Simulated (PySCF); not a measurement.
**C₅H₁₁F₂N: a tour of settings**

Aim: see how C₅H₁₁F₂N (`CCN[C@@H](C)C(F)F`) answers to the choice of functional, basis, grid and SCF options.

Computed with PySCF 2.14.0, with density-fitted response routines of our own, on a single molecule, in the gas phase or a continuum. Atoms count from 0, in the outputs and in this text.

### 1 The molecule as given

19 atoms, charge 0, multiplicity 1; geometry from: GFN2-xTB.

Bonds of the start (Å): C0–C1 1.52, C1–N2 1.45, N2–C3 1.45, C3–C4 1.53, C3–C5 1.53, C5–F6 1.36, C5–F7 1.35, C0–H8 1.09, C0–H9 1.09, C0–H10 1.09, C1–H11 1.10, C1–H12 1.09, N2–H13 1.02, C3–H14 1.11, C4–H15 1.09, C4–H16 1.09, C4–H17 1.09, C5–H18 1.10.

### 2 J couplings: PBE0/STO-3G

What the job is given:

```
{"job": {"kind": "j", "xc": "PBE0", "basis": "STO-3G"}, "charge": 0, "multiplicity": 1}
C      2.598752    -0.651430    -0.672636
C      1.510242     0.087319     0.090960
N      0.200748    -0.392023    -0.321456
C     -0.904033     0.137395     0.459530
C     -1.219358     1.577170     0.056009
C     -2.126157    -0.738304     0.183839
F     -1.906277    -2.014580     0.594113
F     -3.205957    -0.309347     0.878369
H      2.442094    -0.540049    -1.741824
H      3.575608    -0.250570    -0.415882
H      2.582918    -1.711750    -0.428905
H      1.669311    -0.035550     1.177336
H      1.563408     1.154971    -0.137086
H      0.196601    -1.407363    -0.267397
H     -0.709134     0.094809     1.549136
H     -2.149845     1.898416     0.516238
H     -0.426203     2.243293     0.379853
H     -1.310288     1.638423    -1.025046
H     -2.392233    -0.771581    -0.882613
```

Method: PBE0/STO-3G indirect spin-spin coupling, non-relativistic, gas phase.

The run is started by

```console
$ OMP_NUM_THREADS=1 python probes_run.py task.json out
```

One launch serves the whole session: the jobs run in the order shown.

Log:

```text
coarse grid: 15488 points
cycle   1  E = -445.0865184169  dE =  9.917e-01  |g| = 6.053e-01  |ddm| = 5.252e+00
cycle   2  E = -445.1093088947  dE = -2.279e-02  |g| = 5.987e-01  |ddm| = 1.560e+00
cycle   3  E = -445.2111871197  dE = -1.019e-01  |g| = 3.208e-02  |ddm| = 7.448e-01
cycle   4  E = -445.2114901658  dE = -3.030e-04  |g| = 1.227e-02  |ddm| = 6.296e-02
cycle   5  E = -445.2115366904  dE = -4.652e-05  |g| = 1.804e-03  |ddm| = 1.922e-02
cycle   6  E = -445.2115378194  dE = -1.129e-06  |g| = 3.327e-04  |ddm| = 3.138e-03
final grid: 149336 points
cycle   7  E = -445.1709650222  dE = -1.216e-05  |g| = 4.717e-03  |ddm| = 1.613e-02
cycle   8  E = -445.1709671783  dE = -2.156e-06  |g| = 3.975e-03  |ddm| = 1.163e-02
cycle   9  E = -445.1709720398  dE = -4.862e-06  |g| = 2.501e-04  |ddm| = 5.303e-03
cycle  10  E = -445.1709720587  dE = -1.882e-08  |g| = 2.675e-05  |ddm| = 3.450e-04
cycle  11  E = -445.1709720589  dE = -2.655e-10  |g| = 5.785e-06  |ddm| = 5.444e-05
converged SCF energy = -445.1709720589

Indirect spin-spin couplings (Hz)
  i      j    bonds     total        FC       PSO       DSO        SD
  0 C    1 C    1     27.189    27.671    -0.677     0.196         -
  0 C    2 N    2     -0.530    -0.559     0.025    -0.011     0.015
  0 C    3 C    3      2.105     2.155     0.005    -0.054         -
  0 C    8 H    1    105.499   104.875    -0.111     0.736         -
  0 C    9 H    1    104.882   104.286    -0.108     0.704         -
  0 C   10 H    1    104.656   104.016    -0.104     0.743         -
  0 C   11 H    2     -3.801    -3.611    -0.028    -0.162         -
  0 C   12 H    2     -4.709    -4.532    -0.017    -0.159         -
  0 C   13 H    3      0.845     0.707    -0.019     0.157         -
  0 C   14 H    4     -0.357    -0.205     0.037    -0.190         -
  0 C   15 H    5     -0.181     0.023     0.055    -0.259         -
  1 C    2 N    1     -3.342    -3.452     0.557    -0.115    -0.332
  1 C    3 C    2     -0.936    -0.866    -0.109     0.038         -
  1 C    4 C    3      0.110     0.110    -0.014     0.014         -
  1 C    5 C    3      2.069     2.085     0.021    -0.037         -
  1 C    8 H    2     -5.100    -4.974    -0.005    -0.121         -
  1 C    9 H    2     -3.496    -3.396     0.038    -0.138         -
  1 C   10 H    2     -4.886    -4.745    -0.015    -0.127         -
  1 C   11 H    1    106.019   105.200    -0.255     1.074         -
  1 C   12 H    1    110.072   109.208    -0.226     1.090         -
  1 C   13 H    2     -2.726    -2.399    -0.188    -0.139         -
  1 C   14 H    3      1.509     1.384    -0.059     0.183         -
  1 C   15 H    4     -0.280    -0.061     0.051    -0.269         -
  1 C   18 H    4     -0.341    -0.150     0.041    -0.232         -
  2 N    3 C    1     -3.168    -3.359     0.639    -0.138    -0.309
  2 N    4 C    2     -1.039    -1.044     0.011    -0.016     0.009
  2 N    5 C    2     -0.542    -0.508    -0.005    -0.044     0.016
  2 N    6 F    3      0.349     0.279     0.149    -0.071    -0.008
  2 N    7 F    3      1.319     1.490    -0.149     0.096    -0.117
  2 N    8 H    3     -0.317    -0.246    -0.040    -0.053     0.023
  2 N    9 H    3     -3.104    -3.243    -0.019     0.158     0.001
  2 N   10 H    3     -0.464    -0.452     0.002    -0.035     0.020
  2 N   11 H    2     -0.042    -0.171     0.084     0.023     0.022
  2 N   12 H    2     -1.398    -1.409    -0.005    -0.010     0.026
  2 N   13 H    1    -31.956   -31.109    -0.278    -0.638     0.068
  2 N   14 H    2     -0.079    -0.165     0.082    -0.010     0.013
  2 N   15 H    3     -2.973    -3.102    -0.024     0.151     0.003
  2 N   16 H    3     -0.096    -0.070    -0.028    -0.016     0.018
  2 N   17 H    3     -0.381    -0.262    -0.050    -0.077     0.008
  2 N   18 H    3     -0.116    -0.010    -0.044    -0.087     0.025
  3 C    4 C    1     28.351    28.797    -0.713     0.267         -
  3 C    5 C    1     28.055    28.471    -0.803     0.388         -
  3 C    6 F    2      8.711     6.215     1.214     0.206     1.076
  3 C    7 F    2      7.109     6.280    -0.071     0.202     0.698
  3 C    8 H    4     -0.385    -0.224     0.032    -0.192         -
  3 C    9 H    4      0.424     0.624     0.052    -0.252         -
  3 C   10 H    4     -0.356    -0.212     0.019    -0.162         -
  3 C   11 H    3      1.177     1.037    -0.063     0.204         -
  3 C   12 H    3      0.166     0.126    -0.078     0.118         -
  3 C   13 H    2     -1.700    -1.487    -0.203    -0.011         -
  3 C   14 H    1    108.115   106.913    -0.269     1.471         -
  3 C   15 H    2     -3.115    -3.209     0.021     0.073         -
  3 C   16 H    2     -4.344    -4.376    -0.020     0.053         -
  3 C   17 H    2     -4.949    -5.009    -0.014     0.073         -
  3 C   18 H    2      0.343     0.261    -0.038     0.119         -
  4 C    5 C    2     -1.258    -1.321    -0.016     0.079         -
  4 C    6 F    3     -1.178    -1.622     0.441    -0.278     0.280
  4 C    7 F    3      0.027    -0.054     0.014     0.104    -0.039
  4 C    9 H    5     -0.172    -0.040     0.040    -0.171         -
  4 C   12 H    4      0.197    -0.041    -0.051     0.289         -
  4 C   13 H    3      3.871     4.297     0.073    -0.499         -
  4 C   14 H    2     -2.745    -2.692    -0.045    -0.008         -
  4 C   15 H    1    105.036   104.303    -0.154     0.886         -
  4 C   16 H    1    105.271   104.549    -0.134     0.855         -
  4 C   17 H    1    105.959   105.229    -0.148     0.877         -
  4 C   18 H    3      0.699     0.607    -0.010     0.102         -
  5 C    6 F    1   -230.205  -213.577   -21.330     1.546     3.155
  5 C    7 F    1   -233.572  -215.841   -22.140     1.546     2.863
  5 C   11 H    4     -0.258    -0.216     0.059    -0.101         -
  5 C   12 H    4     -0.315    -0.230     0.090    -0.174         -
  5 C   13 H    3      1.506     1.072    -0.007     0.441         -
  5 C   14 H    2     -4.721    -4.991    -0.023     0.293         -
  5 C   15 H    3      1.387     1.142     0.000     0.245         -
  5 C   16 H    3      5.014     5.171     0.131    -0.287         -
  5 C   17 H    3      1.102     0.835     0.037     0.230         -
  5 C   18 H    1    122.194   120.679    -0.239     1.753         -
  6 F    7 F    2    189.607   -21.417   140.939     0.320    69.765
  6 F    9 H    6     -0.458    -0.003     0.183    -0.632    -0.006
  6 F   12 H    5     -0.185     0.168     0.641    -0.961    -0.033
  6 F   13 H    4      0.666    -0.853    -0.464     2.206    -0.224
  6 F   14 H    3      0.222    -1.409     1.654     0.501    -0.525
  6 F   15 H    4      0.358    -0.028     1.501    -1.113    -0.002
  6 F   17 H    4      0.658     0.030     1.549    -1.001     0.080
  6 F   18 H    2     27.396    24.251     6.112    -0.054    -2.912
  7 F    9 H    6     -0.160     0.022     0.538    -0.744     0.023
  7 F   11 H    5      0.171     0.007     0.779    -0.577    -0.038
  7 F   13 H    4      0.727     0.241     1.523    -1.087     0.050
  7 F   14 H    3      0.029    -1.350     1.452     0.458    -0.531
  7 F   17 H    4      0.932     0.061     1.387    -0.333    -0.183
  7 F   18 H    2     27.110    23.944     6.144    -0.125    -2.853
  8 H    9 H    2    -14.352   -12.318     0.585    -2.618         -
  8 H   10 H    2    -13.752   -11.846     0.561    -2.467         -
  8 H   11 H    3      9.534    11.716     0.561    -2.743         -
  8 H   12 H    3      2.241     2.588     0.021    -0.368         -
  8 H   14 H    5     -0.856    -0.007     0.263    -1.112         -
  8 H   15 H    6     -0.671     0.000     0.188    -0.860         -
  8 H   16 H    6     -0.220    -0.001     0.064    -0.283         -
  9 H   10 H    2    -14.226   -12.228     0.584    -2.581         -
  9 H   11 H    3      1.051     1.423     0.020    -0.392         -
  9 H   12 H    3      1.979     2.284     0.003    -0.308         -
  9 H   13 H    4     -1.613    -0.438     0.326    -1.502         -
  9 H   14 H    5     -0.673    -0.115     0.181    -0.738         -
  9 H   15 H    6     -0.604     0.100     0.204    -0.908         -
  9 H   16 H    6     -0.197     0.018     0.085    -0.301         -
  9 H   17 H    6     -0.481     0.020     0.141    -0.642         -
  9 H   18 H    6     -0.631    -0.015     0.188    -0.805         -
 10 H   11 H    3      2.414     2.744    -0.002    -0.328         -
 10 H   12 H    3      9.268    11.465     0.547    -2.744         -
 10 H   13 H    4      1.679     0.030    -0.427     2.077         -
 10 H   14 H    5     -0.299     0.023     0.081    -0.403         -
 10 H   15 H    6     -0.741     0.044     0.225    -1.010         -
 10 H   16 H    6     -0.659    -0.018     0.193    -0.834         -
 10 H   17 H    6     -0.605    -0.007     0.166    -0.764         -
 10 H   18 H    6     -0.258    -0.000     0.086    -0.343         -
 11 H   12 H    2    -10.447    -9.143     0.366    -1.669         -
 11 H   13 H    3     -0.085     0.409     0.045    -0.539         -
 11 H   14 H    4      3.203     1.546    -0.491     2.148         -
 11 H   15 H    5     -0.759    -0.088     0.196    -0.866         -
 11 H   16 H    5      0.364     0.019    -0.131     0.476         -
 11 H   17 H    5     -0.883    -0.000     0.250    -1.132         -
 11 H   18 H    5     -0.896    -0.004     0.280    -1.172         -
 12 H   13 H    3      9.801    12.454     0.549    -3.201         -
 12 H   14 H    4      0.172     0.276     0.004    -0.108         -
 12 H   15 H    5     -0.691    -0.082     0.175    -0.785         -
 12 H   16 H    5      2.117    -0.063    -0.537     2.717         -
 12 H   17 H    5      0.545     0.020    -0.188     0.712         -
 12 H   18 H    5     -0.552     0.016     0.184    -0.752         -
 13 H   14 H    3     -0.778    -0.343     0.082    -0.517         -
 13 H   15 H    4     -0.171     1.357     0.415    -1.944         -
 13 H   16 H    4     -2.293    -0.634     0.363    -2.022         -
 13 H   17 H    4     -1.621    -0.377     0.228    -1.472         -
 13 H   18 H    4      0.580     0.002    -0.085     0.663         -
 14 H   15 H    3      0.697     0.737     0.006    -0.046         -
 14 H   16 H    3      3.105     2.975    -0.097     0.227         -
 14 H   17 H    3      8.879    10.791     0.554    -2.466         -
 14 H   18 H    3      8.099    10.034     0.558    -2.493         -
 15 H   16 H    2    -13.952   -12.298     0.512    -2.166         -
 15 H   17 H    2    -13.551   -11.901     0.501    -2.151         -
 16 H   17 H    2    -13.666   -11.987     0.500    -2.179         -
 16 H   18 H    4     -1.449    -0.360     0.351    -1.440         -
 17 H   18 H    4      1.197    -0.083    -0.292     1.572         -
```

Wall time 6.7 s (1 thread of Arm Neoverse V2, shared host); peak memory 0.53 GiB.

The basis is not made for couplings: without tight functions at the nuclei these values are rough.

A choice of the couplings up to four bonds, sorted by the number of bonds, with means over like pairs; isotopes 13C, 19F, 1H, 15N:

| pair | bonds | J (Hz) | Fermi contact (Hz) | dihedral (°) |
| --- | --- | --- | --- | --- |
| C5–F7 | 1 | -233.6 | -215.8 | – |
| C5–F6 | 1 | -230.2 | -213.6 | – |
| C5–H18 | 1 | 122.2 | 120.7 | – |
| C1–H12 | 1 | 110.1 | 109.2 | – |
| C3–H14 | 1 | 108.1 | 106.9 | – |
| C1–H11 | 1 | 106.0 | 105.2 | – |
| C4–H15 | 1 | 105.4 | 104.7 | – |
| C0–H8 | 1 | 105.0 | 104.4 | – |
| N2–H13 | 1 | -32.0 | -31.1 | – |
| F6–F7 | 2 | 189.6 | -21.4 | – |
| F6–H18 | 2 | 27.4 | 24.3 | – |
| F7–H18 | 2 | 27.1 | 23.9 | – |
| H8–H9 | 2 | -14.1 | -12.1 | – |
| H15–H16 | 2 | -13.7 | -12.1 | – |
| H11–H12 | 2 | -10.4 | -9.1 | – |
| C3–F6 | 2 | 8.7 | 6.2 | – |
| C3–F7 | 2 | 7.1 | 6.3 | – |
| C5–H14 | 2 | -4.7 | -5.0 | – |
| H12–H13 | 3 | 9.8 | 12.5 | 170 |
| H14–H18 | 3 | 8.1 | 10.0 | -179 |
| H8–H12 | 3 | 4.5 | 5.4 | – |
| H8–H11 | 3 | 4.3 | 5.3 | – |
| H14–H15 | 3 | 4.2 | 4.8 | – |
| C4–H13 | 3 | 3.9 | 4.3 | -161 |
| C5–H15 | 3 | 2.5 | 2.4 | – |
| C0–C3 | 3 | 2.1 | 2.2 | 173 |
| C1–C5 | 3 | 2.1 | 2.1 | -164 |
| H11–H14 | 4 | 3.2 | 1.5 | – |
| H13–H15 | 4 | -1.4 | 0.1 | – |

The spin-dipole term was solved for some atoms only; pairs without it lack that part.

Quadrupole couplings from the field gradients of the same density:

| atom | isotope | eQq/h (MHz) | η |
| --- | --- | --- | --- |
| N2 | 14N | -7.782 | 0.03 |

(Part 1 of 3 ends here.)
